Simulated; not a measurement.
# CH4BN: interaction energy of a dimer with the counterpoise correction from a Python script

The task is the interaction energy of a dimer with the counterpoise correction, for CH4BN. SMILES: BN=C.

Program: an electronic-structure code, driven from Python. Level of theory: Hartree-Fock/def2-SVP. These are calculated values, not measurements.

## Step 1: The structure

Bond lengths: B1–N2 1.447 Å, N2–C3 1.256 Å, B1–H4 1.151 Å, B1–H5 1.210 Å, C3–H6 1.099 Å, C3–H7 1.109 Å. Angles: B1–N2–C3 121.4°, N2–B1–H4 122.1°, N2–B1–H5 123.9°, H4–B1–H5 114.0°, N2–C3–H6 120.8°, N2–C3–H7 125.1°, H6–C3–H7 114.0°.

No structure file is read: the coordinates are typed or built in the script.

## Step 2: Script

Contents of ch4bn_dimer.py:

```python
import dft as az

BASIS = "def2-SVP"
XC = "HF"

FIRST = [
    ("B", (-0.9732, 0.2404, -0.6315)),
    ("N", (-0.1429, -0.7277, 0.0515)),
    ("C", (0.9177, -0.3879, 0.6313)),
    ("H", (-1.9401, -0.0603, -1.1783)),
    ("H", (-0.7289, 1.4244, -0.6805)),
    ("H", (1.5509, -1.1346, 1.1296)),
    ("H", (1.3168, 0.6457, 0.6777)),
]
SECOND = [
    ("B", (-3.2559, 3.0783, -1.9566)),
    ("N", (-4.6659, 2.7551, -1.935)),
    ("C", (-5.0665, 1.5856, -1.715)),
    ("H", (-2.8755, 4.1432, -2.1706)),
    ("H", (-2.3756, 2.2742, -1.7509)),
    ("H", (-6.139, 1.3475, -1.7209)),
    ("H", (-4.4111, 0.7116, -1.5249)),
]

def energy(atoms, ghosts=()):
    molecule = az.Crystal.molecule()
    for symbol, xyz in atoms:
        molecule = molecule.atom(symbol, xyz)
    calc = molecule.calculation().basis(gaussian=BASIS).functional(XC)
    deck = calc.input()
    if ghosts:
        deck = deck.set(az.key.basis.gaussian.ghost_atoms, [{"symbol": s, "position_ang": list(xyz)} for s, xyz in ghosts])
    return az.Session.from_dict(deck).plan().execute().report["free_energy_ev"]

both = energy(FIRST + SECOND)
alone = energy(FIRST) + energy(SECOND)
ghosted = energy(FIRST, SECOND) + energy(SECOND, FIRST)
print(f"dimer {both:.6f} eV")
print(f"interaction, uncorrected   {96.485332 * (both - alone):8.3f} kJ/mol")
print(f"interaction, counterpoise  {96.485332 * (both - ghosted):8.3f} kJ/mol")
print(f"basis-set superposition    {96.485332 * (alone - ghosted):8.3f} kJ/mol")
```

## Step 3: The calls as engine input

The engine receives this input (first run):

```yaml
crystal:
  periodic: [false, false, false]
  atoms:
    - { symbol: B, position_ang: [-0.9732, 0.2404, -0.6315] }
    - { symbol: "N", position_ang: [-0.1429, -0.7277, 0.0515] }
    - { symbol: C, position_ang: [0.9177, -0.3879, 0.6313] }
    - { symbol: H, position_ang: [-1.9401, -0.0603, -1.1783] }
    - { symbol: H, position_ang: [-0.7289, 1.4244, -0.6805] }
    - { symbol: H, position_ang: [1.5509, -1.1346, 1.1296] }
    - { symbol: H, position_ang: [1.3168, 0.6457, 0.6777] }
    - { symbol: B, position_ang: [-3.2559, 3.0783, -1.9566] }
    - { symbol: "N", position_ang: [-4.6659, 2.7551, -1.935] }
    - { symbol: C, position_ang: [-5.0665, 1.5856, -1.715] }
    - { symbol: H, position_ang: [-2.8755, 4.1432, -2.1706] }
    - { symbol: H, position_ang: [-2.3756, 2.2742, -1.7509] }
    - { symbol: H, position_ang: [-6.139, 1.3475, -1.7209] }
    - { symbol: H, position_ang: [-4.4111, 0.7116, -1.5249] }
basis:
  gaussian:
    orbitals: def2-SVP
hamiltonian:
  xc: hf
```

## Step 4: The run

Started as:

```console
$ python ch4bn_dimer.py
```

The program printed:

```text
dimer -6487.415369 eV
interaction, uncorrected     12.890 kJ/mol
interaction, counterpoise    13.529 kJ/mol
basis-set superposition       0.639 kJ/mol
```

Wall time 2.7 s (1 thread of Intel Xeon 6975P-C (Granite Rapids), shared host); peak memory 0.27 GiB.

## Step 5: What changed from run to run

The engine's inputs for some of the other runs:

Run 2, against run 1:

```diff
@@ -11,7 +10,0 @@
-    - { symbol: B, position_ang: [-3.2559, 3.0783, -1.9566] }
-    - { symbol: "N", position_ang: [-4.6659, 2.7551, -1.935] }
-    - { symbol: C, position_ang: [-5.0665, 1.5856, -1.715] }
-    - { symbol: H, position_ang: [-2.8755, 4.1432, -2.1706] }
-    - { symbol: H, position_ang: [-2.3756, 2.2742, -1.7509] }
-    - { symbol: H, position_ang: [-6.139, 1.3475, -1.7209] }
-    - { symbol: H, position_ang: [-4.4111, 0.7116, -1.5249] }
```

Run 4, against run 1:

```diff
@@ -11,7 +10,0 @@
-    - { symbol: B, position_ang: [-3.2559, 3.0783, -1.9566] }
-    - { symbol: "N", position_ang: [-4.6659, 2.7551, -1.935] }
-    - { symbol: C, position_ang: [-5.0665, 1.5856, -1.715] }
-    - { symbol: H, position_ang: [-2.8755, 4.1432, -2.1706] }
-    - { symbol: H, position_ang: [-2.3756, 2.2742, -1.7509] }
-    - { symbol: H, position_ang: [-6.139, 1.3475, -1.7209] }
-    - { symbol: H, position_ang: [-4.4111, 0.7116, -1.5249] }
@@ -20,0 +14,8 @@
+    ghost_atoms:
+      - { symbol: B, position_ang: [-3.2559, 3.0783, -1.9566] }
+      - { symbol: "N", position_ang: [-4.6659, 2.7551, -1.935] }
+      - { symbol: C, position_ang: [-5.0665, 1.5856, -1.715] }
+      - { symbol: H, position_ang: [-2.8755, 4.1432, -2.1706] }
+      - { symbol: H, position_ang: [-2.3756, 2.2742, -1.7509] }
+      - { symbol: H, position_ang: [-6.139, 1.3475, -1.7209] }
+      - { symbol: H, position_ang: [-4.4111, 0.7116, -1.5249] }
```

Run 5, against run 1:

```diff
@@ -4,7 +3,0 @@
-    - { symbol: B, position_ang: [-0.9732, 0.2404, -0.6315] }
-    - { symbol: "N", position_ang: [-0.1429, -0.7277, 0.0515] }
-    - { symbol: C, position_ang: [0.9177, -0.3879, 0.6313] }
-    - { symbol: H, position_ang: [-1.9401, -0.0603, -1.1783] }
-    - { symbol: H, position_ang: [-0.7289, 1.4244, -0.6805] }
-    - { symbol: H, position_ang: [1.5509, -1.1346, 1.1296] }
-    - { symbol: H, position_ang: [1.3168, 0.6457, 0.6777] }
@@ -20,0 +14,8 @@
+    ghost_atoms:
+      - { symbol: B, position_ang: [-0.9732, 0.2404, -0.6315] }
+      - { symbol: "N", position_ang: [-0.1429, -0.7277, 0.0515] }
+      - { symbol: C, position_ang: [0.9177, -0.3879, 0.6313] }
+      - { symbol: H, position_ang: [-1.9401, -0.0603, -1.1783] }
+      - { symbol: H, position_ang: [-0.7289, 1.4244, -0.6805] }
+      - { symbol: H, position_ang: [1.5509, -1.1346, 1.1296] }
+      - { symbol: H, position_ang: [1.3168, 0.6457, 0.6777] }
```

Lines on the test bed's own set-up are left out of the output.

## Step 6: What each run gave

The 5 runs, in the order started:

| run | system | ghost atoms | energy (eV) | SCF cycles | CPU time (s) |
| --- | --- | --- | --- | --- | --- |
| 1 | C2H8B2N2 | not set | -6487.4154 | 13 | 0.82 |
| 2 | CH4BN | not set | -3243.7744 | 14 | 0.15 |
| 3 | CH4BN | not set | -3243.7745 | 14 | 0.15 |
| 4 | CH4BN | a list of 7 | -3243.7782 | 14 | 0.51 |
| 5 | CH4BN | a list of 7 | -3243.7774 | 14 | 0.54 |

Totals carry meaning only in balanced differences at one level of theory.

## Step 7: Outcome

| quantity | value |
| --- | --- |
| interaction energy, uncorrected | 12.890 kJ/mol |
| interaction energy, counterpoise | 13.529 kJ/mol |
| runs compared | 5 |

In words: The pair is unbound at this geometry and level. Uncorrected it is 12.890 kJ/mol, with the counterpoise correction 13.529 kJ/mol; the difference, 0.64 kJ/mol, is the superposition error. The pose is repulsive. Reading the output:
- The dimer is a generated trial pose of unrelaxed monomers, not a minimum, so the figure is no binding energy, and the basis set is small.
- This level lacks the dispersion part of the attraction (electrostatics and induction are there), which can decide the sign where the interaction is weak.
